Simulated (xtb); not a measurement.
# C2H8B2N (SMILES BNB([CH2])C): GFN2-xTB

We compute a geometry optimisation of C2H8B2N. 

The results are computed with xtb 6.7.1.

4 further runs of the same task are left out: 4 set aside as unsound or not needed.

### Step 1. The structure to begin with

The species is C2H8B2N (13 atoms), meant as a doublet with charge 0. As SMILES, `BNB([CH2])C`. The coordinates come from a GFN2-xTB relaxation. This is one conformer, not always the lowest. The run starts from this shape.

Bond lengths: B1–N2 1.402 Å, N2–B3 1.437 Å, B3–C4 1.513 Å, B3–C5 1.593 Å, B1–H6 1.174 Å, B1–H7 1.169 Å, N2–H8 1.012 Å, C4–H9 1.078 Å, C4–H10 1.077 Å, C5–H11 1.089 Å, C5–H12 1.091 Å, C5–H13 1.088 Å. Some angles: B1–N2–B3 131.8°, N2–B3–C4 121.4°, N2–B3–C5 118.3°, C4–B3–C5 120.2°, B1–N2–H8 115.1°, B3–N2–H8 113.1°, N2–B1–H6 119.0°, N2–B1–H7 120.5°, B3–C4–H9 122.6°, B3–C4–H10 123.8°.

### Step 2. A structure relaxation at GFN2-xTB

The input, xtb.inp:

```
$chrg 0
$spin 1
$end
```

The input, coord:

```
$coord
     -3.788428448344      0.036112666242      1.852838670673  b
     -1.765287659319     -0.960018665832      0.463323051236  n
      0.613934223368      0.112230834542     -0.289487145031  b
      1.323923225652      2.795547445204      0.397220431396  c
      2.531703883684     -1.613089117242     -1.840215300161  c
     -5.559895512090     -1.242759488599      2.241271875590  h
     -3.711365416981      2.108594204380      2.614039250934  h
     -1.994303568363     -2.765274032687     -0.122114102173  h
      3.112605694394      3.623682124799     -0.115594547043  h
      0.103065662837      4.062627709027      1.418598504495  h
      1.615980398212     -3.178349266269     -2.811345555606  h
      3.928721715836     -2.436764043182     -0.568713077206  h
      3.589345801114     -0.542521473119     -3.239803159842  h
$end
```

Run with:

```
xtb -o vtight --gfn 2 -I xtb.inp -- coord > xtb.out 2> xtb.err
```

The program printed:

```text
* xtb version 6.7.1
[...]
          :  # basis functions                  28          :
[...]
          :  # electrons                        27          :
[...]
          :  Hamiltonian                  GFN2-xTB          :
[...]
          :  net charge                          0          :
          :  unpaired electrons                  1          :
[...]
   *** convergence criteria satisfied after 13 iterations ***
[...]
   *** GEOMETRY OPTIMIZATION CONVERGED AFTER 4 ITERATIONS ***
[...]
   *** convergence criteria satisfied after 3 iterations ***
[...]
         ::                     SUMMARY                     ::
         :::::::::::::::::::::::::::::::::::::::::::::::::::::
         :: total energy             -13.719831632522 Eh    ::
         :: gradient norm              0.000152550156 Eh/a0 ::
         :: HOMO-LUMO gap              3.749680374893 eV    ::
         ::.................................................::
         :: SCC energy               -13.914864521034 Eh    ::
         :: -> isotropic ES            0.048872940065 Eh    ::
         :: -> anisotropic ES          0.008585951822 Eh    ::
         :: -> anisotropic XC          0.007700965476 Eh    ::
         :: -> dispersion             -0.006255175220 Eh    ::
         :: repulsion energy           0.195032888513 Eh    ::
         :: add. restraining           0.000000000000 Eh    ::
         :: total charge               0.000000000000 e     ::
         :::::::::::::::::::::::::::::::::::::::::::::::::::::
[...]
        14        1.0000           -0.3481281              -9.4730 (HOMO)
        15                         -0.2103299              -5.7234 (LUMO)
[...]
     #   Z          covCN         q      C6AA      α(0)
     1   5 b        2.720     0.241    17.807     7.072
     2   7 n        2.540    -0.262    26.830     7.693
     3   5 b        2.644     0.241    18.051     7.165
     4   6 c        2.757    -0.139    31.531     9.195
     5   6 c        3.671    -0.191    24.538     7.100
     6   1 h        0.938    -0.119     6.260     3.912
     7   1 h        0.939    -0.107     5.803     3.766
     8   1 h        0.860     0.160     1.337     1.812
     9   1 h        0.926     0.045     2.386     2.416
    10   1 h        0.926     0.049     2.332     2.388
    11   1 h        0.925     0.018     2.761     2.599
    12   1 h        0.924     0.035     2.518     2.481
    13   1 h        0.925     0.029     2.605     2.524
[...]
     #   Z sym  total        # sym  WBO       # sym  WBO       # sym  WBO
 ---------------------------------------------------------------------------
     1   5 b    3.354 --     2 n    1.328     6 h    0.971     7 h    0.970
     2   7 n    3.534 --     1 b    1.328     3 b    1.164     8 h    0.948
     3   5 b    3.482 --     4 c    1.228     2 n    1.164     5 c    1.004
     4   6 c    3.321 --     3 b    1.228     9 h    0.987    10 h    0.983
     5   6 c    3.970 --     3 b    1.004    11 h    0.985    13 h    0.980
                            12 h    0.962
     6   1 h    0.986 --     1 b    0.971
     7   1 h    0.989 --     1 b    0.970
     8   1 h    0.975 --     2 n    0.948
     9   1 h    0.998 --     4 c    0.987
    10   1 h    0.998 --     4 c    0.983
    11   1 h    1.000 --     5 c    0.985
    12   1 h    0.999 --     5 c    0.962
[...]
molecular dipole:
                 x           y           z       tot (Debye)
 q only:        0.181      -0.108      -0.111
   full:        0.277      -0.247      -0.194       1.064
molecular quadrupole (traceless):
[...]
          | TOTAL ENERGY              -13.719831632522 Eh   |
          | GRADIENT NORM               0.000152550156 Eh/α |
          | HOMO-LUMO GAP               3.749680374893 eV   |
           -------------------------------------------------
[...]
```

Standard error:

```text
normal termination of xtb
```

Wall time 0.083 s (1 thread of Intel Xeon at 2.70GHz, shared host).

Steps, from the record of the run:

```csv
step,energy from the first frame kept (eV)
0,0.0000
1,0.0000
2,0.0000
3,0.0000
```

After the run. Bond lengths: B1–N2 1.402 Å, N2–B3 1.438 Å, B3–C4 1.513 Å, B3–C5 1.593 Å, B1–H6 1.174 Å, B1–H7 1.169 Å, N2–H8 1.012 Å, C4–H9 1.078 Å, C4–H10 1.077 Å, C5–H11 1.089 Å, C5–H12 1.090 Å, C5–H13 1.088 Å. Some angles: B1–N2–B3 131.8°, N2–B3–C4 121.4°, N2–B3–C5 118.3°, C4–B3–C5 120.2°, B1–N2–H8 115.1°, B3–N2–H8 113.1°, N2–B1–H6 119.0°, N2–B1–H7 120.4°, B3–C4–H9 122.6°, B3–C4–H10 123.8°.

### Step 3. What came out

Level: GFN2-xTB.

```
                      quantity          value
       total energy at the end   -13.71983 Eh
                 dipole moment         1.06 D
   HOMO energy (partly filled)       -9.47 eV
                   LUMO energy       -5.72 eV
             dispersion energy  -16.42 kJ/mol
mean polarisability (D4 model)     60.1 bohr³
```

At the final geometry: Bond lengths: B1–N2 1.402 Å, N2–B3 1.438 Å, B3–C4 1.513 Å, B3–C5 1.593 Å, B1–H6 1.174 Å, B1–H7 1.169 Å, N2–H8 1.012 Å, C4–H9 1.078 Å, C4–H10 1.077 Å, C5–H11 1.089 Å, C5–H12 1.090 Å, C5–H13 1.088 Å. Some angles: B1–N2–B3 131.8°, N2–B3–C4 121.4°, N2–B3–C5 118.3°, C4–B3–C5 120.2°, B1–N2–H8 115.1°, B3–N2–H8 113.1°, N2–B1–H6 119.0°, N2–B1–H7 120.4°, B3–C4–H9 122.6°, B3–C4–H10 123.8°. The optimisation took 4 steps and changed the energy by -0.000 eV.
